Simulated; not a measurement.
# Bi3B2: a trial structure relaxed

Aim: relax Bi3B2 from this start, random cell with space group P6mm (No. 183), and see where it ends.

Computed with an electronic-structure code (DFT PBE, scalar-relativistic, plane waves, PAW, unless a step's input says otherwise).

## 1. The structure to begin with

It takes space group P6mm (No. 183, hexagonal). The conventional cell has a = 5.009 Å, b = 5.009 Å, c = 5.408 Å, α = 90.00°, β = 90.00°, γ = 120.00°. B (site symmetry 3m) is surrounded by 3 Bi at 1.56 Å. Bi (site symmetry 2mm) is surrounded by 2 B at 1.56 Å.

As a file:

```xyz
5
Lattice="5.0091 0.0000 0.0000 -2.5046 4.3380 0.0000 0.0000 0.0000 5.4079" Properties=species:S:1:pos:R:3 pbc="T T T"
B     2.5046    1.4460    0.0000
B     0.0000    2.8920    0.0000
Bi    2.5046    0.0000    0.5981
Bi   -1.2523    2.1690    0.5981
Bi    1.2523    2.1690    0.5981
```

## 2. Coarse relaxation

Input file input.yaml:

```yaml
crystal:
  lattice:
    - [5.0091426129, 0.0, 0.0]
    - [-2.5045713064, 4.3380447539, 0.0]
    - [0.0, 0.0, 5.4079228318]
  atoms:
    - { symbol: B, position: [0.6666666667, 0.3333333333, 0.0] }
    - { symbol: B, position: [0.3333333333, 0.6666666667, 0.0] }
    - { symbol: Bi, position: [0.5, 0.0, 0.1106006155] }
    - { symbol: Bi, position: [0.0, 0.5, 0.1106006155] }
    - { symbol: Bi, position: [0.5, 0.5, 0.1106006155] }
basis:
  ecutwfc: 420
kpoints:
  mp_grid: { grid: [6, 6, 4] }
hamiltonian:
  xc: pbe
scf:
  occupations: { method: gaussian, width: 0.1 }
  lower_state_search: "off"
output:
  forces: true
  stress: true
  eigenvalues: true
relax:
  adjacent_minimum: "off"
  f_tol: 0.04
  max_steps: 70
  cell: { stress_tol: 0.4 }
```

On the command line:

```bash
$ dft run input.yaml --threads 1 --pin off --max-ram 2560MiB --backend cpu --events-out ev --progress --plain --runs-dir out
```

The log of the run:

```text
Warning: RAYON_NUM_THREADS=1 ignored (pool sized by the plan → 1); use --threads N
Engine: dft, aarch64-unknown-linux-gnu
Pseudopotentials: kind: paw
Pseudopotential: B, paw, valence charge 3, recommended cutoff 420 eV (normal), B.paw
Pseudopotential: Bi, paw, valence charge 15, recommended cutoff 420 eV (normal), Bi.paw
Functional definition: PBE
  parameter kappa = 0.804
  parameter beta = 0.06672455060314922
  exchange = pbe_x(kappa = kappa, mu = beta*pi^2/3)
  correlation = pbe_c(beta = beta)
Crystal: 5 atoms, lattice volume = 117.514 Å³
Basis set: ecut = 420 eV, 2293 PW (Γ), exchange–correlation on 72×72×80 points (8 copies of the dense FFT grid, shifted against one another)
Bands: 31, of which v1, the nominal top of the filled ones, is band 26 counted from 1 (25 counted from 0)
Symmetry: 12 space group operations
Space group: P6mm (ITA 183), of the structure as read, at distance tolerance 4.9e-5 Å
k-points: 21 of 144 (time reversal used)
Non-local potential: B, projectors of the file, l = 0: 2, l = 1: 2, l = 2: 1
Non-local potential: Bi, projectors of the file, l = 0: 2, l = 1: 2, l = 2: 2, l = 3: 2
PAW form: soft (Blöchl's): semilocal exchange-correlation on the pseudo side does not see the compensation charge
PAW one-centre angular grid: B, 110 points (default); XC on 64 Gauss nodes
PAW one-centre angular grid: Bi, 590 points (default); XC on 64 Gauss nodes
Initial density: superposition of atomic densities (neutral atoms: chi_scale 0, normalization atom), corrected by the library's trained network
Initial wavefunctions: pseudopotential atomic-orbital guess
Functional: x = pbe(κ = 0.804, μ = 0.2195149727645171), c = pbe(β = 0.06672455060314922)
SCF iter   1: F=—  HF=-37438.547827 eV  |F-HF|=—  |Δ(HF+E_count)|=         —  Δρ=1.35e-2  dr2=2.83e-1  ethr=1.77e-3  ⟨swp⟩=8.6  Hψ=3858  notcnv=0
preconditioner: auto → LDOS  [metal: Δε(μ)=0.069 eV  Ē_g=9.186 eV  σ=0.100 eV  W_gap=0.34  n_scr=22 (ndim 8)  ℏωp=14.6 eV  f_vac=0.252  D(μ)=2.18/eV (n_scr^D=8)  β→1.0]
SCF iter   2: F=—  HF=-37438.525689 eV  |F-HF|=—  |Δ(HF+E_count)|=   2.21e-2  Δρ=4.39e-3  dr2=2.83e-2  ethr=5.54e-4  ⟨swp⟩=3.6  Hψ=1400  notcnv=0  defer=15
SCF iter   3: F=—  HF=-37438.529041 eV  |F-HF|=—  |Δ(HF+E_count)|=   3.35e-3  Δρ=2.15e-3  dr2=6.67e-3  ethr=5.54e-5  ⟨swp⟩=3.3  Hψ=1445  notcnv=0  defer=15
SCF iter   4: F=—  HF=-37438.528559 eV  |F-HF|=—  |Δ(HF+E_count)|=   4.82e-4  Δρ=8.40e-4  dr2=1.97e-3  ethr=1.31e-5  ⟨swp⟩=2.9  Hψ=1246  notcnv=0  defer=15
SCF iter   5: F=—  HF=-37438.528292 eV  |F-HF|=—  |Δ(HF+E_count)|=   2.67e-4  Δρ=3.50e-4  dr2=1.47e-4  ethr=3.86e-6  ⟨swp⟩=3.0  Hψ=1271  notcnv=0  defer=15
SCF iter   6: F=—  HF=-37438.528335 eV  |F-HF|=—  |Δ(HF+E_count)|=   4.39e-5  Δρ=9.23e-5  dr2=2.73e-5  ethr=2.88e-7  ⟨swp⟩=3.0  Hψ=1314  notcnv=0  defer=15
SCF iter   7: F=—  HF=-37438.528327 eV  |F-HF|=—  |Δ(HF+E_count)|=   7.99e-6  Δρ=3.50e-5  dr2=2.81e-6  ethr=5.36e-8  ⟨swp⟩=3.3  Hψ=1015  notcnv=0  defer=15
SCF iter   8: F=—  HF=-37438.528327 eV  |F-HF|=—  |Δ(HF+E_count)|=   2.54e-7  Δρ=8.63e-6  dr2=2.30e-7  ethr=5.50e-9  ⟨swp⟩=3.9  Hψ=1410  notcnv=0  defer=15
SCF iter   9: F=-37438.528327 eV  HF=-37438.528327 eV  |F-HF|=3.01e-9  |Δ(HF+E_count)|=   1.40e-7  Δρ=2.39e-6  dr2=9.36e-9  ethr=1.96e-10  ⟨swp⟩=13.7  Hψ=3778  notcnv=0
SCF 1 converged in 9 iterations: F = -37438.528327 eV  dr2 = 9.36e-9
relax step   1: F+E_penalty+E_count = -37438.52832734 eV  Δ(F+E_penalty+E_count) = +0.000e0 eV  max|allowed force component| = 3.166e1 eV/Å  Δτ_max = 0.0000 Å  P = +183.975 GPa  Ω = 117.514 Å³  (9 SCF iters, dr2 threshold 1.00e-7 eV, accepted)
[... from here on, the SCF cycles and remarks between the steps are left out ...]
relax step   2: F+E_penalty+E_count = -37460.82106137 eV  Δ(F+E_penalty+E_count) = -2.229e1 eV  max|allowed force component| = 2.255e1 eV/Å  Δτ_max = 0.0858 Å  P = +114.344 GPa  Ω = 129.768 Å³  energy of the carried Pulay correction = -1.263e-2 eV  (9 SCF iters, dr2 threshold 5.00e-7 eV, accepted)
relax step   3: F+E_penalty+E_count = -37479.42928642 eV  Δ(F+E_penalty+E_count) = -1.861e1 eV  max|allowed force component| = 1.298e1 eV/Å  Δτ_max = 0.1615 Å  P = +57.121 GPa  Ω = 144.869 Å³  energy of the carried Pulay correction = -2.658e-2 eV  (9 SCF iters, dr2 threshold 5.00e-7 eV, accepted)
relax step   4: F+E_penalty+E_count = -37488.97941022 eV  Δ(F+E_penalty+E_count) = -9.550e0 eV  max|allowed force component| = 4.156e0 eV/Å  Δτ_max = 0.1917 Å  P = +21.960 GPa  Ω = 162.720 Å³  energy of the carried Pulay correction = -4.117e-2 eV  (10 SCF iters, dr2 threshold 5.00e-7 eV, accepted)
relax step   5: F+E_penalty+E_count = -37491.47589003 eV  Δ(F+E_penalty+E_count) = -2.496e0 eV  max|allowed force component| = 1.715e0 eV/Å  Δτ_max = 0.0656 Å  P = +8.956 GPa  Ω = 178.108 Å³  energy of the carried Pulay correction = -5.236e-2 eV  (8 SCF iters, dr2 threshold 5.00e-7 eV, accepted)
relax step   6: F+E_penalty+E_count = -37492.44133479 eV  Δ(F+E_penalty+E_count) = -9.654e-1 eV  max|allowed force component| = 5.169e-1 eV/Å  Δτ_max = 0.0882 Å  P = +1.701 GPa  Ω = 182.159 Å³  energy of the carried Pulay correction = -5.512e-2 eV  (7 SCF iters, dr2 threshold 5.00e-7 eV, accepted)
relax step   7: F+E_penalty+E_count = -37492.74086815 eV  Δ(F+E_penalty+E_count) = -2.995e-1 eV  max|allowed force component| = 2.908e-1 eV/Å  Δτ_max = 0.0609 Å  P = -0.620 GPa  Ω = 178.044 Å³  energy of the carried Pulay correction = -5.231e-2 eV  (6 SCF iters, dr2 threshold 5.00e-7 eV, accepted)
relax step   8: F+E_penalty+E_count = -37493.00301254 eV  Δ(F+E_penalty+E_count) = -2.621e-1 eV  max|allowed force component| = 2.658e-1 eV/Å  Δτ_max = 0.0594 Å  P = -1.519 GPa  Ω = 170.953 Å³  energy of the carried Pulay correction = -4.730e-2 eV  (6 SCF iters, dr2 threshold 5.00e-7 eV, accepted)
relax step   9: F+E_penalty+E_count = -37493.27187610 eV  Δ(F+E_penalty+E_count) = -2.689e-1 eV  max|allowed force component| = 3.137e-1 eV/Å  Δτ_max = 0.0584 Å  P = -1.448 GPa  Ω = 162.501 Å³  energy of the carried Pulay correction = -4.100e-2 eV  (7 SCF iters, dr2 threshold 5.00e-7 eV, accepted)
relax step  10: F+E_penalty+E_count = -37493.57762031 eV  Δ(F+E_penalty+E_count) = -3.057e-1 eV  max|allowed force component| = 5.623e-1 eV/Å  Δτ_max = 0.0603 Å  P = -0.958 GPa  Ω = 153.701 Å³  energy of the carried Pulay correction = -3.403e-2 eV  (6 SCF iters, dr2 threshold 5.00e-7 eV, accepted)
relax step  11: F+E_penalty+E_count = -37493.95209736 eV  Δ(F+E_penalty+E_count) = -3.745e-1 eV  max|allowed force component| = 8.502e-1 eV/Å  Δτ_max = 0.0643 Å  P = -0.672 GPa  Ω = 145.622 Å³  energy of the carried Pulay correction = -2.724e-2 eV  (6 SCF iters, dr2 threshold 5.00e-7 eV, accepted)
relax step  12: F+E_penalty+E_count = -37494.23329302 eV  Δ(F+E_penalty+E_count) = -2.812e-1 eV  max|allowed force component| = 8.945e-1 eV/Å  Δτ_max = 0.0729 Å  P = +0.302 GPa  Ω = 137.655 Å³  energy of the carried Pulay correction = -2.012e-2 eV  (6 SCF iters, dr2 threshold 5.00e-7 eV, accepted)
relax step  13: F+E_penalty+E_count = -37494.44132032 eV  Δ(F+E_penalty+E_count) = -2.080e-1 eV  max|allowed force component| = 8.114e-1 eV/Å  Δτ_max = 0.1329 Å  P = +3.508 GPa  Ω = 129.033 Å³  energy of the carried Pulay correction = -1.191e-2 eV  (6 SCF iters, dr2 threshold 5.00e-7 eV, accepted)
relax step  14: F+E_penalty+E_count = -37494.61693482 eV  Δ(F+E_penalty+E_count) = -1.756e-1 eV  max|allowed force component| = 2.341e-2 eV/Å  Δτ_max = 0.1562 Å  P = -0.225 GPa  Ω = 132.574 Å³  energy of the carried Pulay correction = -1.535e-2 eV  (6 SCF iters, dr2 threshold 5.00e-7 eV, accepted)
relax step  15: F+E_penalty+E_count = -37494.61824146 eV  Δ(F+E_penalty+E_count) = -1.307e-3 eV  max|allowed force component| = 7.749e-3 eV/Å  Δτ_max = 0.0036 Å  P = +0.038 GPa  Ω = 131.902 Å³  energy of the carried Pulay correction = -1.470e-2 eV  (4 SCF iters, dr2 threshold 4.70e-7 eV, accepted)
relax step  16: F+E_penalty+E_count = -37495.21500859 eV  Δ(F+E_penalty+E_count) = -5.968e-1 eV  max|allowed force component| = 7.572e-3 eV/Å  Δτ_max = 0.0000 Å  P = +5.580 GPa  Ω = 131.902 Å³  stress off target by 8.29e0 GPa  SCF on the basis re-selected at this cell (its energy is not comparable with the rows above)  (6 SCF iters)
relax step  17: F+E_penalty+E_count = -37495.51622256 eV  Δ(F+E_penalty+E_count) = -3.012e-1 eV  max|allowed force component| = 1.510e-3 eV/Å  Δτ_max = 0.0013 Å  P = +2.649 GPa  Ω = 137.628 Å³  energy of the carried Pulay correction = -2.137e-3 eV  (5 SCF iters, dr2 threshold 5.00e-7 eV, accepted)
relax step  18: F+E_penalty+E_count = -37495.55717980 eV  Δ(F+E_penalty+E_count) = -4.096e-2 eV  max|allowed force component| = 2.229e-3 eV/Å  Δτ_max = 0.0004 Å  P = -0.770 GPa  Ω = 147.509 Å³  energy of the carried Pulay correction = -6.964e-3 eV  (6 SCF iters, dr2 threshold 5.00e-7 eV, accepted)
relax step  19: F+E_penalty+E_count = -37495.57148845 eV  Δ(F+E_penalty+E_count) = -1.431e-2 eV  max|allowed force component| = 1.220e-4 eV/Å  Δτ_max = 0.0008 Å  P = -0.000 GPa  Ω = 144.817 Å³  energy of the carried Pulay correction = -5.484e-3 eV  (5 SCF iters, dr2 threshold 5.00e-7 eV, accepted)
relax step  20: F+E_penalty+E_count = -37495.57716318 eV  Δ(F+E_penalty+E_count) = -5.675e-3 eV  max|allowed force component| = 1.236e-4 eV/Å  Δτ_max = 0.0000 Å  P = -0.010 GPa  Ω = 144.817 Å³  stress off target by 2.72e-1 GPa  SCF on the basis re-selected at this cell (its energy is not comparable with the rows above)  (6 SCF iters)
basis re-selected at this cell: Δ(F+E_penalty+E_count) = -5.675e-3 eV, ΔP = -0.010 GPa vs the last step (what re-selecting the basis moved, of the pressure what is left beyond the Pulay correction that the steps carried, after the strain that the cell walked since its last selection, with what the two solves' SCF thresholds leave and, on support functions, any second-order correction that the steps lacked; it is no measure of the basis error at this ecutwfc). The dense FFT grid was sized anew with the basis: this SCF ran on 48×48×25 points, the steps before it on 45×45×27, so part of this shift can come from that change (see relax.cell in the input reference). This SCF's stress stands 2.72e-1 GPa from its target on what of the cell is left free (relax.cell.stress_tol is 4.00e-1 GPa) and its largest allowed force component is 1.24e-4 eV/Å (relax.f_tol is 4.00e-2 eV/Å): within both
SCF converged after 6 iterations
Free energy (F): -37495.577163 eV
Harris-Foulkes:  -37495.577163 eV  (|F-HF|=1.08e-9)
Internal energy: -37495.555148 eV  (E = F + TS)
E sigma→0 (E₀):  -37495.566156 eV
Entropy (-TS):   -0.022015 eV (-4.403 meV/atom)
Fermi energy:    7.443841 eV
--- Per-component energies (eV) ---
  E_band       = -417.867257
  E_kinetic    = 986.362121
  E_local      = -5816.029506  (includes V_loc(G=0)·N_el)
  E_nonlocal   = 1709.023874
  E_hartree    = 2034.282212
  E_xc         = -512.710501
  E_vxc        = -501.874813  (∫ρ·V_xc dr)
  E_paw        = -32146.731220  (= ΣΔE_a)
  E_vpaw       = -863.910717  (= ΣTr[D̂ρ^β])
  E_aug_tail   = -0.001305  (compensation charges beyond the density's cutoff)
  E_ewald      = -3749.750823
  E_smearing   = -0.022015  (= −TS)
  E_closure    = 0.000000  (closes the sum)
  Σ components = -37495.577163   (vs F -37495.577163, Δ=0.00e0)
--- Forces (eV/Å), atoms counted from 1 ---
  atom   1  B     -0.00000000    -0.00000000    -0.00012651
  atom   2  B      0.00000000     0.00000000    -0.00012651
  atom   3  Bi    -0.00000000     0.00000000     0.00007956
  atom   4  Bi    -0.00000000     0.00000000     0.00007956
  atom   5  Bi     0.00000000     0.00000000     0.00007956
  max |Σ_I F_I| component: 1.43e-5 eV/Å
--- Stress (GPa, compression-positive) ---
       -0.150800       0.000000       0.000000
        0.000000      -0.150800      -0.000000
        0.000000      -0.000000       0.271897
  P = ⅓ Tr σ = -0.0099 GPa (-0.099 kbar)
--- Band table (eV; the first three rows and the last of 21) ---
  k-point 0: bands = ["-15.5108", "-15.4685", "-15.4685", "-15.3939", "-15.3865", "-15.3473", "-15.3473", "-15.3255", "-15.3255", "-15.2900", "-15.2900", "-15.2811", "-15.2803", "-15.2803", "-15.2342", "-5.8643", "-3.1418", "-3.1418", "-0.9141", "3.6487", "3.6487", "5.3565", "5.5696", "8.3945", "8.3945", "8.4584", "9.8109", "9.8223", "9.8223", "10.0135", "10.0684"]
[... 3 lines left out ...]
--- Relaxed structure (18 steps of the walk, 18 accepted, 2 SCFs on fresh bases) ---
  F+E_penalty+E_count = -37495.57716318 eV   max|allowed force component| = 1.236e-4 eV/Å   (the final SCF, on the basis selected at the relaxed cell)
  cell:  # Å, volume = 144.8168 Å³
    - [6.770176031311457, -3.901651521795104e-11, -4.2685952555292e-18]
    - [-3.385088015621939, 5.863144431227741, 1.813468651874739e-17]
    - [-4.608420148030841e-18, 1.9946513535399695e-17, 3.64828235601552]
  atoms:
    - { symbol: B, position: [0.6666666666666665, 0.33333333333333326, -0.23363210091833145] }
    - { symbol: B, position: [0.3333333333333332, 0.6666666666666666, -0.23363210091833145] }
    - { symbol: Bi, position: [0.49999999999999994, 5.038664142824552e-28, 0.2663553494455543] }
    - { symbol: Bi, position: [-2.717660693405394e-19, 0.49999999999999994, 0.2663553494455543] }
    - { symbol: Bi, position: [0.4999999999999999, 0.4999999999999999, 0.2663553494455543] }
```

Wall time 3.5 min (1 thread of Arm Neoverse V1, shared host); peak memory 0.38 GiB.

The steps of the relaxation:

```
step  energy from step 1 (eV/cell)  largest force component (eV/Å)  pressure (GPa)  volume (Å³)
   1                        0.0000                         31.6618          183.97       117.51
   2                      -22.2927                         22.5457          114.34       129.77
   3                      -40.9010                         12.9818           57.12       144.87
   4                      -50.4511                          4.1564           21.96       162.72
   5                      -52.9476                          1.7153            8.96       178.11
   6                      -53.9130                          0.5169            1.70       182.16
   7                      -54.2125                          0.2908           -0.62       178.04
   8                      -54.4747                          0.2658           -1.52       170.95
   9                      -54.7435                          0.3137           -1.45       162.50
  10                      -55.0493                          0.5623           -0.96       153.70
  11                      -55.4238                          0.8502           -0.67       145.62
  12                      -55.7050                          0.8945            0.30       137.65
  13                      -55.9130                          0.8114            3.51       129.03
  14                      -56.0886                          0.0234           -0.22       132.57
  15                      -56.0899                          0.0077            0.04       131.90
  16                      -56.6867                          0.0076            5.58       131.90
  17                      -56.9879                          0.0015            2.65       137.63
  18                      -57.0289                          0.0022           -0.77       147.51
  19                      -57.0432                          0.0001            0.00       144.82
  20                      -57.0488                          0.0001           -0.01       144.82
```

Step 1 is the start. Steps 16, 20 each repeat the geometry before them on a plane-wave basis chosen anew, so the energy can jump there without any move.

|  | before | after | change |
| --- | --- | --- | --- |
| a (Å) | 5.009 | 6.770 | +35.2 % |
| b (Å) | 5.009 | 6.770 | +35.2 % |
| c (Å) | 5.408 | 3.648 | -32.5 % |
| volume (Å³/atom) | 23.50 | 28.96 | +23.2 % |
| shortest distance (Å) | 1.565 | 2.673 | +70.8 % |
| space group (0.01 Å) | P6mm | P6/mmm | changed |

(Part 1 of 3 ends here.)
